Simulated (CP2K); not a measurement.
**AlSiNH5SBr (SMILES N[SiH2][Al]([SH])[Br]): GFN2-xTB**

What is the vertical ionisation energy of AlSiNH5SBr at GFN2-xTB? 

The calculation is run with CP2K 2026.2.

2 further runs of the same task are left out: 2 set aside as unsound or not needed.

### Step 1. Starting point

AlSiNH5SBr: 10 atoms, total charge 0, spin state singlet. As SMILES, `N[SiH2][Al]([SH])[Br]`. Geometry: a rough force-field guess. This is one conformer, not always the lowest.

Bond lengths: N1–Si2 1.732 Å, Si2–Al3 2.361 Å, Al3–S4 2.359 Å, Al3–Br5 2.349 Å, N1–H6 1.096 Å, N1–H7 1.064 Å, Si2–H8 1.452 Å, Si2–H9 1.510 Å, S4–H10 1.423 Å. Some angles: N1–Si2–Al3 110.1°, Si2–Al3–S4 119.1°, Si2–Al3–Br5 121.1°, S4–Al3–Br5 119.7°, N1–Si2–H8 110.7°, N1–Si2–H9 107.8°, Al3–Si2–H8 108.3°, Al3–Si2–H9 110.2°, Si2–N1–H6 108.7°, Si2–N1–H7 107.5°.

### Step 2. Energy and gradient at GFN2-xTB

molecule.xyz

```xyz
10

N     -1.713700    -0.189400     1.350400
Si    -0.132900    -0.716000     0.878200
Al     0.710400     0.677500    -0.831600
S      2.876100     0.276000    -1.675500
Br    -0.543800     2.484500    -1.654900
H     -1.662900     0.868600     1.631400
H     -2.311700    -0.143900     0.471500
H     -0.173900    -2.077700     0.376600
H      0.759400    -0.647500     2.094700
H      2.276100    -0.583300    -2.637800
```

molecule.inp

```
&global
   project molecule
   run_type ENERGY_FORCE
   print_level MEDIUM
&end

&force_eval
   method QUICKSTEP
   &dft
      &qs
         method XTB
         eps_default 1.0E-10
         &xtb
            gfn_type TBLITE
            &tblite
               method GFN2
            &end
            check_atomic_charges F
         &end
      &end
      &poisson
         periodic NONE
         poisson_solver ANALYTIC
      &end
      &scf
         scf_guess ATOMIC
         eps_scf 1.0E-06
         max_scf 150
         added_mos 4
         &diagonalization
            algorithm STANDARD
         &end
         &mixing
            method DIRECT_P_MIXING
            alpha 0.4
         &end
         &smear ON
            method FERMI_DIRAC
            electronic_temperature [K] 300
         &end
      &end
      &print
         &moments
            periodic F
            reference COM
            max_moment 1
         &end
         &mo ON
            energies T
            occupation_numbers T
            ndigits 6
            &each
               qs_scf 0
            &end
            add_last NUMERIC
         &end
         &hirshfeld OFF
         &end
      &end
   &end
   &subsys
      &cell
         abc 13.2 12.6 12.7
         periodic NONE
      &end
      &topology
         coord_file_name molecule.xyz
         coord_file_format XYZ
         &center_coordinates
         &end
      &end
   &end
   &print
      &forces ON
      &end
   &end
&end
```

Run with:

```console
$ OMP_NUM_THREADS=1 cp2k.psmp -i molecule.inp -o molecule.out
```

What it wrote, cut to the lines that bear on the results:

```text
CP2K| version string:                                       CP2K version 2026.2
[...]
 GLOBAL| Method name                                                        CP2K
[...]
 GLOBAL| Run type                                                   ENERGY_FORCE
[...]
                             - Atoms:                                         10
[...]
                             - Spherical basis functions:                     45
[...]
 Number of electrons:                                                         30
[...]
  *** SCF run converged in    26 steps ***
[...]
  Fermi energy:                                                -0.29213631536924
[...]
 TB_DIPOLE| Moment [Debye]         -1.88694622      -2.10591513       1.33589892
 TB_DIPOLE| Derivative [a.u.]       0.00000000       0.00000000       0.00000000
[...]
 ENERGY| Total FORCE_EVAL ( QS ) energy [hartree]            -15.677845998590291
 FORCES| Atomic forces [hartree/bohr]
 FORCES|   Atom     x               y               z               |f|
 FORCES|      1 -1.85496626E-02  5.43347438E-02 -2.23502353E-02   6.16107733E-02
 FORCES|      2  1.68580893E-02 -3.76704026E-03  1.78090489E-02   2.48102396E-02
 FORCES|      3  2.26306822E-02  1.69808599E-02 -2.57480654E-02   3.82551990E-02
 FORCES|      4 -3.44379583E-02 -1.05339092E-02 -9.46175729E-03   3.72352127E-02
 FORCES|      5  8.58701020E-03 -1.15408316E-02  4.63053908E-03   1.51118970E-02
 FORCES|      6 -5.35458796E-03 -4.58062173E-02 -5.89941464E-03   4.64939163E-02
 FORCES|      7  1.06815398E-02 -4.63825526E-03  2.97597099E-02   3.19569873E-02
 FORCES|      8 -3.69812808E-03 -9.17265691E-03  2.64786068E-04   9.89362915E-03
 FORCES|      9 -7.86822874E-03 -1.70145337E-03 -6.28347057E-03   1.02120502E-02
 FORCES|     10  1.11512442E-02  1.58447602E-02  1.72788592E-02   2.59608484E-02
 FORCES| Sum    -2.79290480E-16  2.32452946E-16 -9.36750677E-17
 FORCES| Total atomic force                                       3.75250000E-16
[...]
```

Run time: 0.53 s. Hardware: 1 thread of Arm Neoverse N1, shared host; peak memory 0.14 GiB.

### Step 3. The doublet cation at the same level

molecule.xyz is that of step 2.

mol.inp

```
&GLOBAL
   PROJECT_NAME mol
   RUN_TYPE ENERGY_FORCE
   PRINT_LEVEL MEDIUM
&END GLOBAL

&FORCE_EVAL
   METHOD QS
   &DFT
      CHARGE 1
      MULTIPLICITY 2
      UNRESTRICTED_KOHN_SHAM T
      &QS
         METHOD XTB
         EPS_DEFAULT 1.0E-10
         &XTB
            GFN_TYPE TBLITE
            &TBLITE
               METHOD GFN2
            &END TBLITE
            CHECK_ATOMIC_CHARGES F
         &END XTB
      &END QS
      # cluster boundary conditions
      &POISSON
         PERIODIC NONE
         POISSON_SOLVER ANALYTIC
      &END POISSON
      # SCF settings
      &SCF
         SCF_GUESS ATOMIC
         EPS_SCF 1.0E-06
         MAX_SCF 150
         ADDED_MOS 8
         &DIAGONALIZATION
            ALGORITHM STANDARD
         &END DIAGONALIZATION
         &MIXING
            METHOD DIRECT_P_MIXING
            ALPHA 0.4
         &END MIXING
         &SMEAR ON
            METHOD FERMI_DIRAC
            ELECTRONIC_TEMPERATURE [K] 300
         &END SMEAR
      &END SCF
      # extra output
      &PRINT
         &MOMENTS
            PERIODIC F
            REFERENCE COM
            MAX_MOMENT 1
         &END MOMENTS
         &MO ON
            ENERGIES T
            OCCUPATION_NUMBERS T
            NDIGITS 6
            &EACH
               QS_SCF 0
            &END EACH
            ADD_LAST NUMERIC
         &END MO
         &HIRSHFELD OFF
         &END HIRSHFELD
      &END PRINT
   &END DFT
   # structure
   &SUBSYS
      # vacuum box
      &CELL
         ABC 13.2 12.6 12.7
         PERIODIC NONE
      &END CELL
      &TOPOLOGY
         COORD_FILE_NAME molecule.xyz
         COORD_FILE_FORMAT XYZ
         &CENTER_COORDINATES
         &END CENTER_COORDINATES
      &END TOPOLOGY
   &END SUBSYS
   # extra output
   &PRINT
      &FORCES ON
      &END FORCES
   &END PRINT
&END FORCE_EVAL
```

Run with:

```console
$ OMP_NUM_THREADS=1 cp2k.psmp -i mol.inp > mol.out 2>&1
```

What it wrote, cut to the lines that bear on the results:

```text
CP2K| version string:                                       CP2K version 2026.2
[...]
 GLOBAL| Method name                                                        CP2K
[...]
 GLOBAL| Run type                                                   ENERGY_FORCE
[...]
                             - Atoms:                                         10
[...]
                             - Spherical basis functions:                     45
[...]
 Number of electrons:                                                         15
[...]
  *** SCF run converged in    29 steps ***
[...]
  Fermi energy:                                                -0.55292661324468
[...]
 TB_DIPOLE| Moment [Debye]         -0.53644629      -6.68065731       4.32999794
 TB_DIPOLE| Derivative [a.u.]       0.00000000       0.00000000       0.00000000
[...]
 ENERGY| Total FORCE_EVAL ( QS ) energy [hartree]            -15.215454770985689
 FORCES| Atomic forces [hartree/bohr]
 FORCES|   Atom     x               y               z               |f|
 FORCES|      1  5.57171706E-04  5.69971141E-02 -3.58224729E-02   6.73218465E-02
 FORCES|      2 -2.30305708E-03 -2.12474921E-02  4.46586858E-02   4.95091730E-02
 FORCES|      3  2.73102458E-02  3.38583489E-02 -4.31498212E-02   6.12710730E-02
 FORCES|      4 -3.80976976E-02 -1.10570272E-02 -2.78148694E-03   3.97671860E-02
 FORCES|      5  1.12103345E-02 -1.95217372E-02  1.00882540E-02   2.46686581E-02
 FORCES|      6 -8.94075374E-03 -4.22710524E-02 -1.03816205E-03   4.32187081E-02
 FORCES|      7  3.97173900E-03 -5.99885605E-03  2.93174150E-02   3.01872789E-02
 FORCES|      8 -1.05583644E-03 -7.58425055E-03 -6.89631630E-03   1.03050874E-02
 FORCES|      9 -3.42822333E-03  3.04365159E-03 -8.77873167E-03   9.90366902E-03
 FORCES|     10  1.07760772E-02  1.37813009E-02  1.44026361E-02   2.26601858E-02
 FORCES| Sum     2.60208521E-16 -8.15320034E-17  1.76941795E-16
 FORCES| Total atomic force                                       3.25060519E-16
[...]
```

Wall time 0.61 s (1 thread of Arm Neoverse N1, shared host); peak memory 0.14 GiB.

### Step 4. Outcome

Level: GFN2-xTB.

```
                                                     quantity         value
                             singlet AlSiNH5SBr: total energy  -15.67785 Eh
singlet AlSiNH5SBr: dipole moment (from atomic charges alone)        3.13 D
                              singlet AlSiNH5SBr: HOMO energy     -10.20 eV
                              singlet AlSiNH5SBr: LUMO energy      -7.05 eV
                            singlet AlSiNH5SBr: HOMO–LUMO gap       3.15 eV
                 singlet AlSiNH5SBr: largest force on an atom    3.168 eV/Å
                                 doublet cation: total energy  -15.21545 Eh
           doublet cation: HOMO energy (highest over α and β)     -15.13 eV
            doublet cation: LUMO energy (lowest over α and β)     -14.96 eV
                     doublet cation: largest force on an atom    3.462 eV/Å
           vertical ionisation energy (to the doublet cation)     12.582 eV
```

**Reading.** Removing an electron at fixed nuclei costs 12.58 eV (1214 kJ/mol). The largest force (singlet AlSiNH5SBr) is 3.17 eV/Å: the shape isn't a stationary point for this species at this level. xTB total energies overstate such differences by several eV unless an empirical shift is taken off; none is applied here. The dipole (singlet AlSiNH5SBr) comes from point charges on the atoms alone, without atomic dipoles, so it is partial.
